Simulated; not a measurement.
# Be3SeO2: from a guess to a relaxed structure

Where does this trial cell of Be3SeO2 go when cell and atoms are let free?

Method: DFT PBE, scalar-relativistic, plane waves, PAW.

### Step 1. The starting structure

It takes space group P6/mmm (No. 191, hexagonal). Conventional cell: a = 4.555 Å, b = 4.555 Å, c = 3.577 Å, α = 90.00°, β = 90.00°, γ = 120.00°. Be (site symmetry mmm) has 4 O at 2.22 Å and 4 Be at 2.28 Å and 4 Se at 2.90 Å as nearest neighbours. Around Se (site symmetry 6/mmm) lie 6 O at 2.63 Å and 12 Be at 2.90 Å. Around O (site symmetry -6m2) lie 6 Be at 2.22 Å.

Coordinates:

```xyz
6
Lattice="4.5547 0.0000 0.0000 -2.2773 3.9445 0.0000 0.0000 0.0000 3.5774" Properties=species:S:1:pos:R:3 pbc="T T T"
Be    2.2773    0.0000    1.7887
Be    1.1387    1.9722    1.7887
Be   -1.1387    1.9722    1.7887
Se    0.0000    0.0000    0.0000
O     0.0000    2.6296    0.0000
O     2.2773    1.3148    0.0000
```

Recipe of the guess: species swapped into a database cell of LaGa3Pd2 (P6/mmm, No. 191), with Se on the La sites, Be on the Ga sites and O on the Pd sites. Lengths come from tabulated atomic sizes and are only a guess.

### Step 2. A first look at the guess

Input file input.yaml:

```yaml
crystal:
  lattice:
    - [4.55466112, 0.0, 0.0]
    - [-2.27733056, 3.94445224, 0.0]
    - [0.0, 0.0, 3.57740115]
  atoms:
    - { symbol: Be, position: [0.5, 0.0, 0.5] }
    - { symbol: Be, position: [0.5, 0.5, 0.5] }
    - { symbol: Be, position: [0.0, 0.5, 0.5] }
    - { symbol: Se, position: [0.0, 0.0, 0.0] }
    - { symbol: O, position: [0.33333333, 0.66666667, 0.0] }
    - { symbol: O, position: [0.66666667, 0.33333333, 0.0] }
basis:
  ecutwfc: 420
kpoints:
  mp_grid: { grid: [6, 6, 6] }
hamiltonian:
  xc: pbe
scf:
  occupations: { method: gaussian, width: 0.1 }
  lower_state_search: "off"
output:
  forces: true
  stress: true
  eigenvalues: true
```

Started as:

```sh
$ dft run input.yaml --threads 1 --pin off --max-ram 2560MiB --backend cpu --events-out ev --progress --plain --runs-dir out
```

The program printed, cut to the lines that bear on the results:

```text
[...]
SCF converged after 7 iterations
Free energy (F): -6875.322978 eV
[...]
E sigma→0 (E₀):  -6875.310901 eV
Entropy (-TS):   -0.024155 eV (-4.026 meV/atom)
Fermi energy:    8.385477 eV
[...]
--- Forces (eV/Å), atoms counted from 1 ---
  atom   1  Be    -0.00000000     0.00000000     0.00000000
  atom   2  Be     0.00000000     0.00000000     0.00000000
  atom   3  Be    -0.00000000     0.00000000     0.00000000
  atom   4  Se     0.00000000    -0.00000000     0.00000000
  atom   5  O     -0.00000000     0.00000000     0.00000000
  atom   6  O      0.00000000    -0.00000000     0.00000000
[...]
--- Stress (GPa, compression-positive) ---
        9.445098       0.000000       0.000000
        0.000000       9.445098       0.000000
        0.000000       0.000000     -44.129820
  P = ⅓ Tr σ = -8.4132 GPa (-84.132 kbar)
--- Band table (eV; the first three rows and the last of 28) ---
  k-point 0: bands = ["-40.5394", "-40.5394", "-40.4429", "-40.4429", "-40.4106", "-10.8760", "-9.2717", "-4.6300", "2.4556", "2.8758", "2.8758", "3.2559", "3.2559", "4.8850", "5.3414", "7.5324", "7.7692", "8.5769", "8.5769", "12.4425", "12.4425", "14.2600", "14.2600"]
[...]
```

Run time: 1.6 s. Hardware: 1 thread of Intel Xeon 6975P-C (Granite Rapids), shared host; peak memory 0.39 GiB.

From the probe: pressure -8.4 GPa, largest force 0.00 eV/Å, gap on this mesh none (metal). A cheap, loose relaxation comes first.

### Step 3. Spin check on a coarse mesh

Edit input.yaml of step 2 so:

```diff
@@ -10,4 +10,4 @@
     - { symbol: Se, position: [0.0, 0.0, 0.0] }
-    - { symbol: O, position: [0.33333333, 0.66666667, 0.0] }
-    - { symbol: O, position: [0.66666667, 0.33333333, 0.0] }
+    - { symbol: O, position: [0.33333333, 0.66666667, 0.0], spin: 1.0 }
+    - { symbol: O, position: [0.66666667, 0.33333333, 0.0], spin: 1.0 }
 basis:
@@ -25 +25,4 @@
   eigenvalues: true
+  populations: true
+magnetization:
+  spin_polarized: true
```

Started as:

```sh
$ dft run input.yaml --threads 1 --pin off --max-ram 2560MiB --backend cpu --events-out ev --progress --plain --runs-dir out
```

The program printed, cut to the lines that bear on the results:

```text
[...]
SCF converged after 22 iterations
Magnetization: 0.0005 μB (17.0003 up, 16.9997 down)
Absolute magnetization: 0.0006 μB (∫|ρ↑−ρ↓|, with the PAW one-centre terms)
Spin contamination: 0.0000 ħ² per cell (⟨S²⟩ above its minimum at these occupations)
[...]
        0.000000       0.000000     -44.129365
  P = ⅓ Tr σ = -8.4133 GPa (-84.133 kbar)
--- Band table (eV; the first three rows and the last of 56) ---
[... band rows left out ...]
[...]
--- Löwdin populations: 6 sites ---
  site symbol       q [e]    m [muB]
     0     Be      0.8461     0.0000
     1     Be      0.8461     0.0000
     2     Be      0.8461     0.0000
     3     Se     16.1533     0.0001
     4      O      6.9738     0.0001
     5      O      6.9738     0.0001
  spilling = 0.040029 (of n_electrons = 34.000000)
```

Wall time 6.5 s (1 thread of Intel Xeon 6975P-C (Granite Rapids), shared host); peak memory 0.42 GiB.

Per atom:

| atom | Löwdin electrons |
| --- | --- |
| Be1 | 0.85 |
| Be2 | 0.85 |
| Be3 | 0.85 |
| Se4 | 16.15 |
| O5 | 6.97 |
| O6 | 6.97 |

The Löwdin counts miss 1.36 of the 34 electrons, which the atomic orbitals do not span, so they are no charges.

The same cell is solved with trial moments on O. The largest site moment that stays is 0.00 μB and the cell's total 0.00 μB. The workflow keeps spin only above 0.25 μB on a site, so the next run goes without spin.

[end of part 1 of 3]
